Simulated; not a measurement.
# Ga2Os: the cost of one run

Program: an electronic-structure code. Level of theory: DFT PBEsol, scalar-relativistic, plane waves, PAW. These are calculated values, not measurements.

1 further run of the same task is left out (set aside as unsound or not needed).

### 1 The system as given

The structure is orthorhombic, space group Fddd (No. 70). The conventional cell has a = 4.701 Å, b = 7.975 Å, c = 8.770 Å, α = 90.00°, β = 90.00°, γ = 90.00°. Around Al (site symmetry 2) lie 5 Ru at 2.57 to 2.72 Å and 5 Al at 2.59 to 2.73 Å. Ru (site symmetry 222) has 10 Al at 2.57 to 2.72 Å as nearest neighbours.

Coordinates:

```cif
data_structure
_symmetry_space_group_name_H-M 'Fddd:1'
_symmetry_Int_Tables_number 70
_cell_length_a 4.7011
_cell_length_b 7.9753
_cell_length_c 8.7702
_cell_angle_alpha 90.000
_cell_angle_beta 90.000
_cell_angle_gamma 90.000
_cell_volume 328.82
loop_
_atom_site_label
_atom_site_type_symbol
_atom_site_symmetry_multiplicity
_atom_site_Wyckoff_symbol
_atom_site_fract_x
_atom_site_fract_y
_atom_site_fract_z
_atom_site_occupancy
Al1 Al 16 f 0.75000 0.57895 0.25000 1
Ru1 Ru 8 b 0.75000 0.25000 0.25000 1
```

It goes back to an entry of the Materials Project, which need not be the stable form.

This cell was relaxed beforehand with the same method: volume 13.70 Å³/atom, gap on the mesh 0.08 eV.

### 2 Swap Al → Ga, Ru → Os

The start of Ga2Os: fractional positions of relaxed Al2Ru, cell scaled by 1.000, a guess from tabulated radii.

### 3 Quick check of gap, pressure and forces (Ga2Os)

input.yaml reads:

```yaml
crystal:
  lattice:
    - [0.0, 3.9876480407, 4.385079349]
    - [2.3505690918, 0.0, 4.385079349]
    - [2.3505690918, 3.9876480407, 0.0]
  atoms:
    - { symbol: Ga, position: [0.0789481737, 0.4210518263, 0.0789481737] }
    - { symbol: Ga, position: [0.4210518263, 0.0789481737, 0.4210518263] }
    - { symbol: Ga, position: [0.1710518263, 0.8289481737, 0.1710518263] }
    - { symbol: Ga, position: [0.8289481737, 0.1710518263, 0.8289481737] }
    - { symbol: Os, position: [0.75, 0.75, 0.75] }
    - { symbol: Os, position: [0.5, 0.5, 0.5] }
basis:
  ecutwfc: 420
kpoints:
  mp_grid: { grid: [6, 6, 6] }
hamiltonian:
  xc: pbesol
scf:
  occupations: { method: gaussian, width: 0.1 }
output:
  forces: true
  stress: true
  eigenvalues: true
```

On the command line:

```console
dft run input.yaml --threads 1 --pin off --max-ram 2560MiB --backend cpu --events-out ev --progress --plain --runs-dir out
```

What time and memory should one allow on 1 thread of Oxide Virtual Turin-like (Zen 5), shared host?

About 11 s, with a peak of 0.48 GiB.
